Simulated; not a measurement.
# Zr2OF2: a trial structure relaxed

Aim: relax a trial structure of Zr2OF2 and see where it ends.

Program: an electronic-structure code. Level of theory: DFT PBE, scalar-relativistic, plane waves, PAW. These are calculated values, not measurements.

### 1 The structure to begin with

Symmetry: P-6m2, No. 187, hexagonal system. The conventional cell has a = 3.676 Å, b = 3.676 Å, c = 6.395 Å, α = 90.00°, β = 90.00°, γ = 120.00°. Zr (site symmetry 3m) is surrounded by 6 F at 2.57 to 2.75 Å and 3 O at 2.75 Å and 1 Zr at 2.90 Å. O (site symmetry -6m2) has 3 F at 2.12 Å and 6 Zr at 2.75 Å as nearest neighbours. F (site symmetry -6m2) is surrounded by 6 Zr at 2.57 Å. F (site symmetry -6m2) has 3 O at 2.12 Å and 6 Zr at 2.75 Å as nearest neighbours.

Structure file:

```cif
data_structure
_symmetry_space_group_name_H-M 'P 1'
_symmetry_Int_Tables_number 1
_cell_length_a 3.6759
_cell_length_b 3.6759
_cell_length_c 6.3950
_cell_angle_alpha 90.000
_cell_angle_beta 90.000
_cell_angle_gamma 120.000
_cell_volume 74.83
loop_
_atom_site_label
_atom_site_type_symbol
_atom_site_fract_x
_atom_site_fract_y
_atom_site_fract_z
_atom_site_occupancy
Zr1 Zr 0.66667 0.33333 0.22640 1
Zr2 Zr 0.66667 0.33333 0.77360 1
O1 O 0.00000 0.00000 0.50000 1
F1 F 0.00000 0.00000 0.00000 1
F2 F 0.33333 0.66667 0.50000 1
```

The cell is invented: species swapped into a database cell of Eu2ZnSb2 (P-6m2, No. 187), with Zr on the Eu sites, O on the Zn sites and F on the Sb sites. Its size is a rough estimate.

### 2 The guess as it stands, on a coarse mesh

Contents of input.yaml:

```yaml
crystal:
  lattice:
    - [3.67587363, 0.0, 0.0]
    - [-1.83793681, 3.18339994, 0.0]
    - [0.0, 0.0, 6.39502876]
  atoms:
    - { symbol: Zr, position: [0.66666667, 0.33333333, 0.226403] }
    - { symbol: Zr, position: [0.66666667, 0.33333333, 0.773597] }
    - { symbol: O, position: [0.0, 0.0, 0.5] }
    - { symbol: F, position: [0.0, 0.0, 0.0] }
    - { symbol: F, position: [0.33333333, 0.66666667, 0.5] }
basis:
  ecutwfc: 420
kpoints:
  mp_grid: { grid: [6, 6, 4] }
hamiltonian:
  xc: pbe
scf:
  occupations: { method: gaussian, width: 0.1 }
  lower_state_search: "off"
output:
  forces: true
  stress: true
  eigenvalues: true
```

Command:

```bash
$ dft run input.yaml --threads 1 --pin off --max-ram 2560MiB --backend cpu --events-out ev --progress --plain --runs-dir out
```

Log, shortened:

```text
[...]
SCF converged after 8 iterations
Free energy (F): -10549.078537 eV
[...]
E sigma→0 (E₀):  -10549.062856 eV
Entropy (-TS):   -0.031363 eV (-6.273 meV/atom)
Fermi energy:    11.361386 eV
[...]
--- Forces (eV/Å), atoms counted from 1 ---
  atom   1  Zr     0.00000000    -0.00000000     4.24275143
  atom   2  Zr     0.00000000    -0.00000000    -4.24275143
  atom   3  O     -0.00000000    -0.00000000     0.00000000
  atom   4  F     -0.00000000    -0.00000000     0.00000000
  atom   5  F      0.00000000     0.00000000     0.00000000
[...]
--- Stress (GPa, compression-positive) ---
        0.598015      -0.000000       0.000000
        0.000000       0.598015       0.000000
        0.000000       0.000000     -31.924035
  P = ⅓ Tr σ = -10.2427 GPa (-102.427 kbar)
--- Band table (eV; the first three rows and the last of 21) ---
  k-point 0: bands = ["-39.0603", "-38.9803", "-17.3048", "-17.0105", "-17.0105", "-16.9333", "-16.9333", "-16.4560", "-14.5408", "-12.0813", "-5.4089", "2.9836", "3.6067", "3.6067", "5.3975", "5.9060", "5.9060", "8.8639", "9.1897", "9.2213", "9.2213", "9.8266", "11.6058", "11.6058", [...]
[...]
```

It took 4.2 s on 1 thread of Arm Neoverse V1, shared host; peak memory 0.31 GiB.

The probe gives pressure -10.2 GPa, largest force 4.24 eV/Å, gap on this mesh none (metal). A guess like this is first relaxed loosely on the coarse mesh.

### 3 Rough relaxation on the coarse mesh

input.yaml: that of step 2 with these lines changed.

```diff
@@ -24 +24,6 @@
   eigenvalues: true
+relax:
+  adjacent_minimum: "off"
+  f_tol: 0.04
+  max_steps: 70
+  cell: { stress_tol: 0.4 }
```

Command:

```bash
$ dft run input.yaml --threads 1 --pin off --max-ram 2560MiB --backend cpu --events-out ev --progress --plain --runs-dir out
```

Log:

```text
Warning: RAYON_NUM_THREADS=1 ignored (pool sized by the plan → 1); use --threads N
Engine: dft, aarch64-unknown-linux-gnu
Pseudopotentials: kind: paw
Pseudopotential: Zr, paw, valence charge 12, recommended cutoff 420 eV (normal), Zr.paw
Pseudopotential: O, paw, valence charge 6, recommended cutoff 420 eV (normal), O.paw
Pseudopotential: F, paw, valence charge 7, recommended cutoff 420 eV (normal), F.paw
Functional definition: PBE
  parameter kappa = 0.804
  parameter beta = 0.06672455060314922
  exchange = pbe_x(kappa = kappa, mu = beta*pi^2/3)
  correlation = pbe_c(beta = beta)
Crystal: 5 atoms, lattice volume = 74.833 Å³
Basis set: ecut = 420 eV, 1485 PW (Γ), exchange–correlation on 50×50×90 points (8 copies of the dense FFT grid, shifted against one another)
Bands: 27, of which v1, the nominal top of the filled ones, is band 22 counted from 1 (21 counted from 0)
Symmetry: 12 space group operations
Space group: P-6m2 (ITA 187), of the structure as read, at distance tolerance 4.2e-5 Å
k-points: 21 of 144 (time reversal used)
Non-local potential: Zr, projectors of the file, l = 0: 3, l = 1: 2, l = 2: 2, l = 3: 2
Non-local potential: O, projectors of the file, l = 0: 2, l = 1: 2, l = 2: 1
Non-local potential: F, projectors of the file, l = 0: 2, l = 1: 2, l = 2: 1
PAW form: soft (Blöchl's): semilocal exchange-correlation on the pseudo side does not see the compensation charge
PAW one-centre angular grid: Zr, 590 points (default); XC on 64 Gauss nodes
PAW one-centre angular grid: O, 110 points (default); XC on 64 Gauss nodes
PAW one-centre angular grid: F, 110 points (default); XC on 64 Gauss nodes
Initial density: superposition of atomic densities (neutral atoms: chi_scale 0, normalization atom), corrected by the library's trained network
Initial wavefunctions: pseudopotential atomic-orbital guess
Functional: x = pbe(κ = 0.804, μ = 0.2195149727645171), c = pbe(β = 0.06672455060314922)
SCF iter   1: F=—  HF=-10549.112401 eV  |F-HF|=—  |Δ(HF+E_count)|=         —  Δρ=1.56e-2  dr2=2.43e-1  ethr=1.77e-3  ⟨swp⟩=4.5  Hψ=2184  notcnv=0
preconditioner: auto → Kerker (q_TF=auto, 2.497 Å⁻¹)  [metal: Δε(μ)=0.040 eV  Ē_g=6.771 eV  σ=0.100 eV  W_gap=0.22  n_scr=22 (ndim 8)  ℏωp=21.0 eV  f_vac=0.000  D(μ)=5.51/eV (n_scr^D=66)]
SCF iter   2: F=—  HF=-10549.085148 eV  |F-HF|=—  |Δ(HF+E_count)|=   2.73e-2  Δρ=6.77e-3  dr2=5.36e-2  ethr=5.53e-4  ⟨swp⟩=1.7  Hψ=754  notcnv=0  defer=1
SCF iter   3: F=—  HF=-10549.078705 eV  |F-HF|=—  |Δ(HF+E_count)|=   6.44e-3  Δρ=2.28e-3  dr2=5.55e-3  ethr=1.22e-4  ⟨swp⟩=1.9  Hψ=602  notcnv=0  defer=1
SCF iter   4: F=—  HF=-10549.078263 eV  |F-HF|=—  |Δ(HF+E_count)|=   4.42e-4  Δρ=8.10e-4  dr2=5.56e-4  ethr=1.26e-5  ⟨swp⟩=2.0  Hψ=771  notcnv=0  defer=1
SCF iter   5: F=—  HF=-10549.078232 eV  |F-HF|=—  |Δ(HF+E_count)|=   3.15e-5  Δρ=2.07e-4  dr2=4.98e-5  ethr=1.26e-6  ⟨swp⟩=2.1  Hψ=864  notcnv=0  defer=1
SCF iter   6: F=—  HF=-10549.078537 eV  |F-HF|=—  |Δ(HF+E_count)|=   3.06e-4  Δρ=5.66e-5  dr2=4.31e-6  ethr=1.13e-7  ⟨swp⟩=2.5  Hψ=787  notcnv=0  defer=1
SCF iter   7: F=—  HF=-10549.078537 eV  |F-HF|=—  |Δ(HF+E_count)|=   7.64e-8  Δρ=2.53e-5  dr2=4.29e-7  ethr=9.81e-9  ⟨swp⟩=2.6  Hψ=870  notcnv=0  defer=1
SCF iter   8: F=-10549.078537 eV  HF=-10549.078537 eV  |F-HF|=6.61e-8  |Δ(HF+E_count)|=   5.96e-9  Δρ=1.05e-5  dr2=8.50e-8  ethr=2.27e-10  ⟨swp⟩=4.9  Hψ=1891  notcnv=0
SCF 1 converged in 8 iterations: F = -10549.078537 eV  dr2 = 8.50e-8
relax step   1: F+E_penalty+E_count = -10549.07853723 eV  Δ(F+E_penalty+E_count) = +0.000e0 eV  max|allowed force component| = 4.243e0 eV/Å  Δτ_max = 0.0000 Å  P = -10.243 GPa  Ω = 74.833 Å³  (8 SCF iters, dr2 threshold 1.00e-7 eV, accepted)
Crystal: 5 atoms, lattice volume = 71.702 Å³
Basis set: ecut = 420 eV, 1401 PW (Γ), exchange–correlation on 50×50×90 points (8 copies of the dense FFT grid, shifted against one another)
Initial density: handed on by an earlier stage of this run
Initial wavefunctions: those handed on with the density
SCF iter   1: F=—  HF=-10551.534682 eV  |F-HF|=—  |Δ(HF+E_count)|=         —  Δρ=4.30e-2  dr2=2.46e0  ethr=3.10e-3  ⟨swp⟩=8.2  Hψ=2839  notcnv=0
preconditioner: auto → Kerker (q_TF=auto, 2.515 Å⁻¹)  [metal: Δε(μ)=0.062 eV  Ē_g=7.461 eV  σ=0.100 eV  W_gap=0.33  n_scr=22 (ndim 8)  ℏωp=21.5 eV  f_vac=0.000  D(μ)=2.72/eV (n_scr^D=22)]
SCF iter   2: F=—  HF=-10551.260254 eV  |F-HF|=—  |Δ(HF+E_count)|=   2.74e-1  Δρ=2.28e-2  dr2=9.77e-1  ethr=3.10e-3  ⟨swp⟩=2.0  Hψ=817  notcnv=0  defer=4
SCF iter   3: F=—  HF=-10551.063358 eV  |F-HF|=—  |Δ(HF+E_count)|=   1.97e-1  Δρ=5.57e-3  dr2=8.58e-2  ethr=2.22e-3  ⟨swp⟩=2.0  Hψ=863  notcnv=0  defer=4
SCF iter   4: F=—  HF=-10551.046887 eV  |F-HF|=—  |Δ(HF+E_count)|=   1.65e-2  Δρ=2.89e-3  dr2=1.29e-2  ethr=1.95e-4  ⟨swp⟩=1.4  Hψ=744  notcnv=0  defer=4
SCF iter   5: F=—  HF=-10551.044328 eV  |F-HF|=—  |Δ(HF+E_count)|=   2.56e-3  Δρ=1.16e-3  dr2=8.76e-4  ethr=2.93e-5  ⟨swp⟩=2.0  Hψ=711  notcnv=0  defer=4
SCF iter   6: F=—  HF=-10551.044151 eV  |F-HF|=—  |Δ(HF+E_count)|=   1.77e-4  Δρ=3.96e-4  dr2=9.89e-5  ethr=1.99e-6  ⟨swp⟩=2.0  Hψ=833  notcnv=0  defer=4
SCF iter   7: F=—  HF=-10551.044414 eV  |F-HF|=—  |Δ(HF+E_count)|=   2.63e-4  Δρ=8.66e-5  dr2=5.50e-6  ethr=2.25e-7  ⟨swp⟩=2.0  Hψ=786  notcnv=0  defer=4
SCF iter   8: F=-10551.044414 eV  HF=-10551.044415 eV  |F-HF|=1.15e-8  |Δ(HF+E_count)|=   5.88e-7  Δρ=2.75e-5  dr2=4.18e-7  ethr=1.14e-9  ⟨swp⟩=4.6  Hψ=2470  notcnv=0
SCF 2 converged in 8 iterations: F = -10551.044414 eV  dr2 = 4.18e-7
relax step   2: F+E_penalty+E_count = -10551.04441449 eV  Δ(F+E_penalty+E_count) = -1.966e0 eV  max|allowed force component| = 2.287e0 eV/Å  Δτ_max = 0.1950 Å  P = -9.349 GPa  Ω = 71.702 Å³  energy of the carried Pulay correction = +9.867e-3 eV  (8 SCF iters, dr2 threshold 5.00e-7 eV, accepted)
Crystal: 5 atoms, lattice volume = 68.229 Å³
Basis set: ecut = 420 eV, 1351 PW (Γ), exchange–correlation on 50×50×90 points (8 copies of the dense FFT grid, shifted against one another)
iter 1 solved again at ethr=2.20e-3 eV; its pass at ethr=3.10e-3 eV (dr2=9.68e-1 eV) is discarded
SCF iter   1: F=—  HF=-10551.946561 eV  |F-HF|=—  |Δ(HF+E_count)|=         —  Δρ=2.98e-2  dr2=9.90e-1  ethr=2.20e-3  ⟨swp⟩=1.0  Hψ=3434  notcnv=0
preconditioner: auto → Kerker (q_TF=auto, 2.536 Å⁻¹)  [metal: Δε(μ)=0.009 eV  Ē_g=7.759 eV  σ=0.100 eV  W_gap=0.05  n_scr=22 (ndim 8)  ℏωp=22.0 eV  f_vac=0.000  D(μ)=2.92/eV (n_scr^D=22)]
SCF iter   2: F=—  HF=-10551.783436 eV  |F-HF|=—  |Δ(HF+E_count)|=   1.63e-1  Δρ=1.61e-2  dr2=2.96e-1  ethr=2.20e-3  ⟨swp⟩=2.1  Hψ=708  notcnv=0
SCF iter   3: F=—  HF=-10551.721567 eV  |F-HF|=—  |Δ(HF+E_count)|=   6.19e-2  Δρ=1.06e-2  dr2=8.10e-2  ethr=6.73e-4  ⟨swp⟩=2.1  Hψ=1024  notcnv=0  defer=3
SCF iter   4: F=—  HF=-10551.705180 eV  |F-HF|=—  |Δ(HF+E_count)|=   1.64e-2  Δρ=2.19e-3  dr2=3.70e-3  ethr=1.84e-4  ⟨swp⟩=2.0  Hψ=873  notcnv=0  defer=3
SCF iter   5: F=—  HF=-10551.704790 eV  |F-HF|=—  |Δ(HF+E_count)|=   3.91e-4  Δρ=1.52e-3  dr2=2.19e-3  ethr=8.40e-6  ⟨swp⟩=2.0  Hψ=890  notcnv=0  defer=3
SCF iter   6: F=—  HF=-10551.704425 eV  |F-HF|=—  |Δ(HF+E_count)|=   3.65e-4  Δρ=4.50e-4  dr2=1.77e-4  ethr=4.98e-6  ⟨swp⟩=2.0  Hψ=783  notcnv=0  defer=3
SCF iter   7: F=—  HF=-10551.704626 eV  |F-HF|=—  |Δ(HF+E_count)|=   2.01e-4  Δρ=1.74e-4  dr2=2.12e-5  ethr=4.03e-7  ⟨swp⟩=2.2  Hψ=846  notcnv=0  defer=3
SCF iter   8: F=—  HF=-10551.704623 eV  |F-HF|=—  |Δ(HF+E_count)|=   3.18e-6  Δρ=5.84e-5  dr2=2.46e-6  ethr=4.81e-8  ⟨swp⟩=2.2  Hψ=837  notcnv=0  defer=3
SCF iter   9: F=—  HF=-10551.704623 eV  |F-HF|=—  |Δ(HF+E_count)|=   8.10e-8  Δρ=4.98e-5  dr2=9.24e-7  ethr=1.14e-9  ⟨swp⟩=6.8  Hψ=2539  notcnv=0
SCF iter  10: F=-10551.704622 eV  HF=-10551.704622 eV  |F-HF|=8.40e-9  |Δ(HF+E_count)|=   1.83e-7  Δρ=8.68e-6  dr2=4.31e-8  ethr=1.14e-9  ⟨swp⟩=5.0  Hψ=2136  notcnv=0
SCF 3 converged in 10 iterations: F = -10551.704622 eV  dr2 = 4.31e-8
relax step   3: F+E_penalty+E_count = -10551.70462237 eV  Δ(F+E_penalty+E_count) = -6.602e-1 eV  max|allowed force component| = 2.699e-1 eV/Å  Δτ_max = 0.0940 Å  P = -2.291 GPa  Ω = 68.229 Å³  energy of the carried Pulay correction = +2.132e-2 eV  (10 SCF iters, dr2 threshold 5.00e-7 eV, accepted)
[... 12 lines left out ...]
relax step   4: F+E_penalty+E_count = -10551.80526779 eV  Δ(F+E_penalty+E_count) = -1.006e-1 eV  max|allowed force component| = 1.724e-1 eV/Å  Δτ_max = 0.0621 Å  P = +0.452 GPa  Ω = 65.705 Å³  energy of the carried Pulay correction = +3.000e-2 eV  (7 SCF iters, dr2 threshold 5.00e-7 eV, accepted)
[... 11 lines left out ...]
relax step   5: F+E_penalty+E_count = -10551.81416684 eV  Δ(F+E_penalty+E_count) = -8.899e-3 eV  max|allowed force component| = 1.087e-1 eV/Å  Δτ_max = 0.0194 Å  P = -0.223 GPa  Ω = 66.282 Å³  energy of the carried Pulay correction = +2.798e-2 eV  (6 SCF iters, dr2 threshold 5.00e-7 eV, accepted)
[... 11 lines left out ...]
relax step   6: F+E_penalty+E_count = -10551.81573439 eV  Δ(F+E_penalty+E_count) = -1.568e-3 eV  max|allowed force component| = 4.188e-2 eV/Å  Δτ_max = 0.0071 Å  P = -0.022 GPa  Ω = 66.061 Å³  energy of the carried Pulay correction = +2.875e-2 eV  (6 SCF iters, dr2 threshold 5.00e-7 eV, accepted)
[... 12 lines left out ...]
relax step   7: F+E_penalty+E_count = -10551.81573299 eV  Δ(F+E_penalty+E_count) = +1.394e-6 eV  max|allowed force component| = 1.190e-4 eV/Å  Δτ_max = 0.0015 Å  P = +0.000 GPa  Ω = 66.076 Å³  energy of the carried Pulay correction = +2.870e-2 eV  (6 SCF iters, dr2 threshold 1.10e-7 eV, accepted)
[... 12 lines left out ...]
relax step   8: F+E_penalty+E_count = -10551.80730226 eV  Δ(F+E_penalty+E_count) = +8.431e-3 eV  max|allowed force component| = 2.572e-4 eV/Å  Δτ_max = 0.0000 Å  P = -0.276 GPa  Ω = 66.076 Å³  stress off target by 4.85e-1 GPa  SCF on the basis re-selected at this cell (its energy is not comparable with the rows above)  (6 SCF iters)
[... 13 lines left out ...]
relax step   9: F+E_penalty+E_count = -10551.80793889 eV  Δ(F+E_penalty+E_count) = -6.366e-4 eV  max|allowed force component| = 6.047e-3 eV/Å  Δτ_max = 0.0013 Å  P = -0.042 GPa  Ω = 65.946 Å³  energy of the carried Pulay correction = +4.637e-4 eV  (6 SCF iters, dr2 threshold 5.00e-7 eV, accepted)
iter 1 solved again at ethr=4.35e-9 eV; its pass at ethr=3.10e-3 eV (dr2=1.91e-6 eV) is discarded
SCF iter   1: F=—  HF=-10551.807320 eV  |F-HF|=—  |Δ(HF+E_count)|=         —  Δρ=2.20e-5  dr2=6.18e-8  ethr=4.35e-9  ⟨swp⟩=3.6  Hψ=4090  notcnv=0
preconditioner: auto → Resta (q_TF=auto, 2.550 Å⁻¹)  ε∞=8.9  [insulator: Δε(μ)=0.104 eV  Ē_g=7.989 eV  σ=0.100 eV  W_gap=0.53  n_scr=22 (ndim 8)  ℏωp=22.4 eV  f_vac=0.000  D(μ)=1.00/eV (n_scr^D=2)  ε∞_Penn≈8.9]
SCF iter   2: F=—  HF=-10551.807504 eV  |F-HF|=—  |Δ(HF+E_count)|=   1.84e-4  Δρ=9.55e-6  dr2=1.27e-8  ethr=1.40e-10  ⟨swp⟩=2.4  Hψ=1000  notcnv=0
iter 3 did not close the SCF: its close was put off for the readings that it lacked (scf_convergence_deferred on its scf_iter line)
SCF iter   3: F=-10551.807504 eV  HF=-10551.807504 eV  |F-HF|=3.98e-9  |Δ(HF+E_count)|=   1.45e-8  Δρ=4.47e-6  dr2=2.93e-9  ethr=2.90e-11  ⟨swp⟩=2.4  Hψ=722  notcnv=0
iter 4 did not close the SCF: its close was put off for the readings that it lacked (scf_convergence_deferred on its scf_iter line)
SCF iter   4: F=-10551.807504 eV  HF=-10551.807504 eV  |F-HF|=5.82e-11  |Δ(HF+E_count)|=   4.62e-9  Δρ=6.50e-7  dr2=1.37e-10  ethr=6.66e-12  ⟨swp⟩=2.0  Hψ=815  notcnv=0
iter 5 did not close the SCF: its close was put off for the readings that it lacked (scf_convergence_deferred on its scf_iter line)
SCF iter   5: F=-10551.807504 eV  HF=-10551.807504 eV  |F-HF|=9.09e-12  |Δ(HF+E_count)|=  9.09e-12  Δρ=1.29e-7  dr2=1.80e-11  ethr=1.00e-12  ⟨swp⟩=1.5  Hψ=633  notcnv=0
SCF iter   6: F=-10551.807504 eV  HF=-10551.807504 eV  |F-HF|=0.00e0  |Δ(HF+E_count)|=  1.82e-12  Δρ=4.10e-8  dr2=8.25e-13  ethr=1.00e-12  ⟨swp⟩=1.0  Hψ=1219  notcnv=0
SCF 10 converged in 6 iterations: F = -10551.807504 eV  dr2 = 8.25e-13
relax step  10: F+E_penalty+E_count = -10551.80750368 eV  Δ(F+E_penalty+E_count) = +4.352e-4 eV  max|allowed force component| = 6.050e-3 eV/Å  Δτ_max = 0.0000 Å  P = -0.053 GPa  Ω = 65.946 Å³  stress off target by 6.02e-2 GPa  SCF on the basis re-selected at this cell (its energy is not comparable with the rows above)  (6 SCF iters)
basis re-selected at this cell: Δ(F+E_penalty+E_count) = +4.352e-4 eV, ΔP = -0.011 GPa vs the last step (what re-selecting the basis moved, of the pressure what is left beyond the Pulay correction that the steps carried, after the strain that the cell walked since its last selection, with what the two solves' SCF thresholds leave and, on support functions, any second-order correction that the steps lacked; it is no measure of the basis error at this ecutwfc). This SCF's stress stands 6.02e-2 GPa from its target on what of the cell is left free (relax.cell.stress_tol is 4.00e-1 GPa) and its largest allowed force component is 6.05e-3 eV/Å (relax.f_tol is 4.00e-2 eV/Å): within both
SCF converged after 6 iterations
Free energy (F): -10551.807504 eV
Harris-Foulkes:  -10551.807504 eV  (|F-HF|=0.00e0)
Internal energy: -10551.802490 eV  (E = F + TS)
E sigma→0 (E₀):  -10551.804997 eV
Entropy (-TS):   -0.005014 eV (-1.003 meV/atom)
Fermi energy:    13.814256 eV
--- Per-component energies (eV) ---
  E_band       = -202.240804
  E_kinetic    = 1253.872905
  E_local      = -2605.172779  (includes V_loc(G=0)·N_el)
  E_nonlocal   = 355.392996
  E_hartree    = 900.560110
  E_xc         = -556.452275
  E_vxc        = -680.441138  (∫ρ·V_xc dr)
  E_paw        = -6466.044693  (= ΣΔE_a)
  E_vpaw       = -327.019455  (= ΣTr[D̂ρ^β])
  E_aug_tail   = 0.006436  (compensation charges beyond the density's cutoff)
  E_ewald      = -3433.965190
  E_smearing   = -0.005014  (= −TS)
  E_closure    = 0.000000  (closes the sum)
  Σ components = -10551.807504   (vs F -10551.807504, Δ=0.00e0)
--- Forces (eV/Å), atoms counted from 1 ---
  atom   1  Zr    -0.00000000    -0.00000000     0.00605010
  atom   2  Zr    -0.00000000    -0.00000000    -0.00605010
  atom   3  O      0.00000000    -0.00000000     0.00000000
  atom   4  F      0.00000000     0.00000000    -0.00000000
  atom   5  F      0.00000000     0.00000000    -0.00000000
  max |Σ_I F_I| component: 1.57e-16 eV/Å
--- Stress (GPa, compression-positive) ---
       -0.060215       0.000000       0.000000
        0.000000      -0.060215       0.000000
        0.000000       0.000000      -0.038944
  P = ⅓ Tr σ = -0.0531 GPa (-0.531 kbar)
--- Band table (eV; the first three rows and the last of 21) ---
  k-point 0: bands = ["-36.8004", "-36.5382", "-15.6660", "-14.7980", "-14.7980", "-14.5663", "-14.5663", "-13.6425", "-12.2304", "-11.7222", "-4.7759", "4.6934", "5.2198", "5.2198", "6.5034", "6.5034", "6.6654", "9.1439", "9.1439", "9.8916", "10.8730", "12.4516", "13.9400", "13.9400", "14.9285", "14.9285", "15.5739"]
  k-point 1: bands = ["-36.7745", "-36.5656", "-15.4649", "-14.7737", "-14.7737", "-14.5919", "-14.5919", "-13.9473", "-12.1355", "-11.7477", "-4.7856", "4.9269", "5.2793", "5.2793", "6.4229", "6.4229", "6.4486", "9.2097", "9.2097", "9.5859", "11.6618", "13.0228", "13.9521", "13.9521", "15.2094", "15.2094", "15.3569"]
  k-point 2: bands = ["-36.7390", "-36.6027", "-15.1508", "-14.7391", "-14.7391", "-14.6276", "-14.6276", "-14.3492", "-12.0462", "-11.7831", "-4.7952", "5.2783", "5.3482", "5.3482", "6.1095", "6.3342", "6.3342", "9.2791", "9.2791", "9.3513", "13.1329", "13.5143", "13.9982", "13.9982", "15.0169", "15.1012", "15.1012"]
  k-point 20: bands = ["-36.7196", "-36.5854", "-15.0664", "-14.9322", "-14.9240", "-14.8630", "-14.7578", "-14.1872", "-11.8754", "-11.7871", "-5.2776", "4.9102", "5.8118", "6.0536", "6.0743", "6.2033", "6.7574", "8.6579", "8.8820", "11.3489", "13.7542", "14.0640", "14.2330", "14.7049", "14.7683", "15.5367", "15.7319"]
--- Relaxed structure (8 steps of the walk, 8 accepted, 2 SCFs on fresh bases) ---
  F+E_penalty+E_count = -10551.80750368 eV   max|allowed force component| = 6.050e-3 eV/Å   (the final SCF, on the basis selected at the relaxed cell)
  cell:  # Å, volume = 65.9456 Å³
    - [3.704496545600616, -2.9092294818001945e-9, 0.0]
    - [-1.8522482702808414, 3.2081881181764467, 0.0]
    - [0.0, 0.0, 5.548774335046276]
  atoms:
    - { symbol: Zr, position: [0.6666666666666665, 0.3333333333333333, 0.2638358753901584] }
    - { symbol: Zr, position: [0.6666666666666665, 0.3333333333333333, 0.7361641246098413] }
    - { symbol: O, position: [-4.218847481995066e-17, 3.7007434223103584e-17, 0.4999999999999999] }
    - { symbol: F, position: [-4.218847481995066e-17, 3.7007434223103584e-17, -1.0850449879614345e-19] }
    - { symbol: F, position: [0.3333333333333333, 0.6666666666666666, 0.4999999999999999] }
```

Run time: 49 s. Hardware: 1 thread of Arm Neoverse V1, shared host; peak memory 0.34 GiB.

Step by step:

| step | energy from step 1 (eV/cell) | largest force component (eV/Å) | pressure (GPa) | volume (Å³) |
| --- | --- | --- | --- | --- |
| 1 | 0.0000 | 4.2428 | -10.24 | 74.83 |
| 2 | -1.9659 | 2.2873 | -9.35 | 71.70 |
| 3 | -2.6261 | 0.2699 | -2.29 | 68.23 |
| 4 | -2.7267 | 0.1724 | 0.45 | 65.70 |
| 5 | -2.7356 | 0.1087 | -0.22 | 66.28 |
| 6 | -2.7372 | 0.0419 | -0.02 | 66.06 |
| 7 | -2.7372 | 0.0001 | 0.00 | 66.08 |
| 8 | -2.7288 | 0.0003 | -0.28 | 66.08 |
| 9 | -2.7294 | 0.0060 | -0.04 | 65.95 |
| 10 | -2.7290 | 0.0060 | -0.05 | 65.95 |

Step 1 is the start. Steps 8, 10 each repeat the geometry before them on a plane-wave basis chosen anew, so the energy can jump there without any move.

|  | before | after | change |
| --- | --- | --- | --- |
| a (Å) | 3.676 | 3.704 | +0.8 % |
| b (Å) | 3.676 | 3.704 | +0.8 % |
| c (Å) | 6.395 | 5.549 | -13.2 % |
| volume (Å³/atom) | 14.97 | 13.19 | -11.9 % |
| shortest distance (Å) | 2.122 | 2.139 | +0.8 % |
| space group (0.01 Å) | P-6m2 | P-6m2 | same |

The run keeps the 12 symmetry operations of the start, so it could not have lowered the symmetry.

(Continued in part 2 of 3.)
